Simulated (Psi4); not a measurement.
# SnH3Cl (SMILES [Cl][SnH3]): HF/def2-SVP (core potential)

What is the vertical singlet–triplet gap of SnH3Cl at HF/def2-SVP (core potential)? 

Program for the calculation: Psi4 1.11.

12 further runs of the same task are left out: 12 that didn't finish.

## Step 1: The structure to begin with

SnH3Cl has 5 atoms, charge 0, and is taken as a singlet. SMILES: `[Cl][SnH3]`. The shape is that of a PBE0-D4/def2-TZVP optimisation.

Bond lengths: Cl1–Sn2 2.334 Å, Sn2–H3 1.700 Å, Sn2–H4 1.700 Å, Sn2–H5 1.700 Å. Angles: Cl1–Sn2–H3 106.1°, Cl1–Sn2–H4 106.1°, Cl1–Sn2–H5 106.1°, H3–Sn2–H4 112.7°, H3–Sn2–H5 112.7°, H4–Sn2–H5 112.7°.

## Step 2: Energy and gradient at HF/def2-SVP (core potential)

input.json

```json
{
  "schema_name": "qcschema_input",
  "schema_version": 1,
  "molecule": {
    "schema_name": "qcschema_molecule",
    "schema_version": 2,
    "symbols": ["Cl", "Sn", "H", "H", "H"],
    "geometry": [-3.47596223, 0.62814496, 1.94622894, 0.31917474, -0.08409281, -0.1842483, -0.227712, 0.68578161, -3.25486428, 0.98775985, -3.201574, 0.20994857, 2.49103698, 1.83284537, 1.20451143],
    "molecular_charge": 0,
    "molecular_multiplicity": 1,
    "fix_symmetry": "c1"
  },
  "driver": "gradient",
  "model": {
    "method": "hf",
    "basis": "def2-SVP"
  },
  "keywords": {
    "puream": true,
    "e_convergence": 1e-09,
    "d_convergence": 1e-08,
    "scf_type": "pk"
  }
}
```

Launch:

```sh
$ psi4 --qcschema input.json -n 1 --memory 1600MB
```

stdout:

```text
Psi4 1.11 release

gradient() will perform analytic gradient computation.

   => Loading Basis Set <=

    Name: DEF2-SVP
    Role: ORBITAL
    Keyword: BASIS

    !!!  WARNING: ECP capability is in beta. Please check occupations closely.  !!!

         ---------------------------------------------------------
                                   SCF
                              RHF Reference
                        1 Threads,   1525 MiB Core
         ---------------------------------------------------------

  ==> Geometry <==

    Molecular point group: c1
    Full point group: C1

    Geometry (in Bohr), charge = 0, multiplicity = 1:

       Center              X                  Y                   Z               Mass
    ------------   -----------------  -----------------  -----------------  -----------------
         CL          -2.969268725517     0.557247605618     1.666860104777    34.968852682000
         SN           0.825868244483    -0.154990164382    -0.463617135223   119.902201630000
         H            0.278981504483     0.614884255618    -3.534233115223     1.007825032230
         H            1.494453354483    -3.272471354382    -0.069420265223     1.007825032230
         H            2.997730484483     1.761948015618     0.925142594777     1.007825032230

  Running in c1 symmetry.

  Rotational constants: A =      2.08899  B =      0.10916  C =      0.10916 [cm^-1]
  Rotational constants: A =  62626.32731  B =   3272.48304  C =   3272.47960 [MHz]
  Nuclear repulsion =  114.226497034569718

  Charge       = 0
  Multiplicity = 1
  Electrons    = 42
  Nalpha       = 21
  Nbeta        = 21

  ==> Algorithm <==

  SCF Algorithm Type is PK.
  DIIS enabled.
  MOM disabled.
  Fractional occupation disabled.
  Guess Type is SAD.
  Energy threshold   = 1.00e-09
  Density threshold  = 1.00e-08
  Integral threshold = 1.00e-12

  ==> Primary Basis <==

  Basis Set: DEF2-SVP
    Blend: DEF2-SVP
    Number of shells: 27
    Number of basis functions: 59
    Number of Cartesian functions: 62
    Spherical Harmonics?: true
    Max angular momentum: 2

  Core potential: DEF2-SVP
    Number of shells: 4
    Number of ECP primitives: 18
    Number of ECP core electrons: 28
    Max angular momentum: 3

  ==> Integral Setup <==

  Using in-core PK algorithm.
   Calculation information:
      Number of atoms:                   5
      Number of AO shells:              27
      Number of primitives:             56
      Number of atomic orbitals:        62
      Number of basis functions:        59

      Integral cutoff                 1.00e-12
      Number of threads:                 1

  Performing in-core PK
  Using 3134670 doubles for integral storage.
  We computed 68839 shell quartets total.
  Whereas there are 71631 unique shell quartets.

  ==> DiskJK: Disk-Based J/K Matrices <==

    J tasked:                  Yes
    K tasked:                  Yes
    wK tasked:                  No
    Memory [MiB]:             1144
    Schwarz Cutoff:          1E-12

  Minimum eigenvalue in the overlap matrix is 2.0649822918E-02.
  Reciprocal condition number of the overlap matrix is 5.3386070517E-03.
    Using symmetric orthogonalization.

  ==> Pre-Iterations <==

  SCF Guess: Superposition of Atomic Densities via on-the-fly atomic UHF (no occupation information).

   -------------------------
    Irrep   Nso     Nmo
   -------------------------
     A         59      59
   -------------------------
    Total      59      59
   -------------------------

  ==> Iterations <==

                        Total Energy        Delta E     RMS |[F,P]|

   @RHF iter SAD:  -672.62139374909941   -6.72621e+02   0.00000e+00
   @RHF iter   1:  -674.45065822432139   -1.82926e+00   3.02740e-03 DIIS/ADIIS
   @RHF iter   2:  -674.46438549077948   -1.37273e-02   8.95215e-04 DIIS/ADIIS
   @RHF iter   3:  -674.46569541689007   -1.30993e-03   1.43484e-04 DIIS/ADIIS
   @RHF iter   4:  -674.46577437255451   -7.89557e-05   4.87347e-05 DIIS
   @RHF iter   5:  -674.46578580459231   -1.14320e-05   1.30587e-05 DIIS
   @RHF iter   6:  -674.46578687013914   -1.06555e-06   3.19603e-06 DIIS
   @RHF iter   7:  -674.46578692689172   -5.67526e-08   3.72543e-07 DIIS
   @RHF iter   8:  -674.46578692754144   -6.49720e-10   8.86287e-08 DIIS
   @RHF iter   9:  -674.46578692758135   -3.99041e-11   1.59104e-08 DIIS
   @RHF iter  10:  -674.46578692758169   -3.41061e-13   2.59770e-09 DIIS
  Energy and wave function converged.

  ==> Post-Iterations <==

    Orbital Energies [Eh]
    ---------------------

    Doubly Occupied:

       1A   -104.764195     2A    -10.526842     3A     -8.001388
       4A     -7.998880     5A     -7.998880     6A     -5.899151
       7A     -4.091352     8A     -4.086875     9A     -4.086875
      10A     -1.362952    11A     -1.356671    12A     -1.356671
      13A     -1.350310    14A     -1.350310    15A     -1.050389
      16A     -0.685492    17A     -0.488906    18A     -0.488900
      19A     -0.476954    20A     -0.429187    21A     -0.429184

    Virtual:

      22A      0.088763    23A      0.149270    24A      0.149278
      25A      0.150399    26A      0.281382    27A      0.330785
      28A      0.330786    29A      0.359027    30A      0.463658
      31A      0.463659    32A      0.577641    33A      0.577643
      34A      0.613054    35A      0.767690    36A      0.893068
      37A      0.948282    38A      0.948298    39A      1.072746
      40A      1.072747    41A      1.091190    42A      1.091194
      43A      1.159057    44A      1.228568    45A      1.228569
      46A      1.527242    47A      1.604622    48A      1.741194
      49A      1.741205    50A      1.795696    51A      1.900213
      52A      1.900220    53A      2.020153    54A      2.190908
      55A      2.190911    56A     15.347218    57A     15.347227
      58A     15.491952    59A     52.313407

    Final Occupation by Irrep:
              A
    DOCC [    21 ]
    NA   [    21 ]
    NB   [    21 ]

  @RHF Final Energy:  -674.46578692758169

   => Energetics <=

    Nuclear Repulsion Energy =            114.2264970345697179
    One-Electron Energy =               -1240.8238366679765932
    Two-Electron Energy =                 452.1315527058250723
    Total Energy =                       -674.4657869275818030

Computation Completed

Properties will be evaluated at   0.000000,   0.000000,   0.000000 [a0]

Properties computed using the SCF density matrix

 Multipole Moments:

 ------------------------------------------------------------------------------------
     Multipole            Electronic (a.u.)      Nuclear  (a.u.)        Total (a.u.)
 ------------------------------------------------------------------------------------

 L = 1.  Multiply by 2.5417464519 to convert [e a0] to [Debye]
 Dipole X            :         28.4754723          -27.5373016            0.9381706
 Dipole Y            :         -5.3437739            5.1677866           -0.1759873
 Dipole Z            :        -15.9851591           15.4585340           -0.5266250
 Magnitude           :                                                    1.0901695

 ------------------------------------------------------------------------------------

	total time  =          1 seconds =       0.02 minutes

         ------------------------------------------------------------
                                   SCF GRAD
         ------------------------------------------------------------

  ==> Geometry <==

    Molecular point group: c1
    Full point group: C1

    Geometry (in Bohr), charge = 0, multiplicity = 1:

       Center              X                  Y                   Z               Mass
    ------------   -----------------  -----------------  -----------------  -----------------
         CL          -2.969268725517     0.557247605618     1.666860104777    34.968852682000
         SN           0.825868244483    -0.154990164382    -0.463617135223   119.902201630000
         H            0.278981504483     0.614884255618    -3.534233115223     1.007825032230
         H            1.494453354483    -3.272471354382    -0.069420265223     1.007825032230
         H            2.997730484483     1.761948015618     0.925142594777     1.007825032230

  Nuclear repulsion =  114.226497034569718

  ==> Basis Set <==

  Basis Set: DEF2-SVP
    Blend: DEF2-SVP
    Number of shells: 27
    Number of basis functions: 59
    Number of Cartesian functions: 62
    Spherical Harmonics?: true
    Max angular momentum: 2

  Core potential: DEF2-SVP
    Number of shells: 4
    Number of ECP primitives: 18
    Number of ECP core electrons: 28
    Max angular momentum: 3

  ==> DirectJKGrad: Integral-Direct SCF Gradients <==

    Gradient:                    1
    J tasked:                  Yes
    K tasked:                  Yes
    wK tasked:                  No
    Integrals threads:           1
    Schwarz Cutoff:          1E-12

  -Total Gradient:
     Atom            X                  Y                   Z
    ------   -----------------  -----------------  -----------------
       1        0.008704868793    -0.001634780508    -0.004887514803
       2       -0.006587187358     0.001255394504     0.003700255339
       3       -0.000699387126     0.000127167362     0.000409481173
       4       -0.000703278048     0.000132471814     0.000393285747
       5       -0.000715016248     0.000119746828     0.000384492548

	total time  =          1 seconds =       0.02 minutes

    Psi4 run time: 0:00:01.36
```

The result, in JSON:

```text
{
 "driver": "gradient",
 "model": {
  "method": "hf",
  "basis": "def2-SVP"
 },
 "success": true,
 "return_result": [0.00870486879308277, -0.0016347805076059804, -0.004887514802794257, -0.006587187358148644, 0.0012553945042265615, 0.003700255338733905, -0.0006993871260181084, 0.00012716736232670084, 0.0004094811730329939, -0.0007032780478429326, 0.000132471814063978, 0.00039328574713764705, -0.0007150162478489763, 0.00011974682819276827, 0.0003844925479084965],
 "properties": {
  "calcinfo_nbasis": 59,
  "calcinfo_nmo": 59,
  "calcinfo_nalpha": 21,
  "calcinfo_nbeta": 21,
  "calcinfo_natom": 5,
  "nuclear_repulsion_energy": 114.22649703456972,
  "return_energy": -674.4657869275817,
  "return_gradient": [0.00870486879308277, -0.0016347805076059804, -0.004887514802794257, -0.006587187358148644, 0.0012553945042265615, 0.003700255338733905, -0.0006993871260181084, 0.00012716736232670084, 0.0004094811730329939, -0.0007032780478429326, 0.000132471814063978, 0.00039328574713764705, -0.0007150162478489763, 0.00011974682819276827, 0.0003844925479084965],
  "scf_one_electron_energy": -1240.8238366679766,
  "scf_two_electron_energy": 452.1315527058251,
  "scf_dipole_moment": [0.9381706424482736, -0.17598733871001926, -0.5266250456224792],
  "scf_total_energy": -674.4657869275817,
  "scf_total_gradient": [0.00870486879308277, -0.0016347805076059804, -0.004887514802794257, -0.006587187358148644, 0.0012553945042265615, 0.003700255338733905, -0.0006993871260181084, 0.00012716736232670084, 0.0004094811730329939, -0.0007032780478429326, 0.000132471814063978, 0.00039328574713764705, -0.0007150162478489763, 0.00011974682819276827, 0.0003844925479084965],
  "scf_iterations": 10
 }
}
```

Run time: 2 s. Hardware: 1 thread of AMD EPYC 9R45 (Zen 5), shared host; peak memory 0.21 GiB.

(Continued in part 2 of 2.)
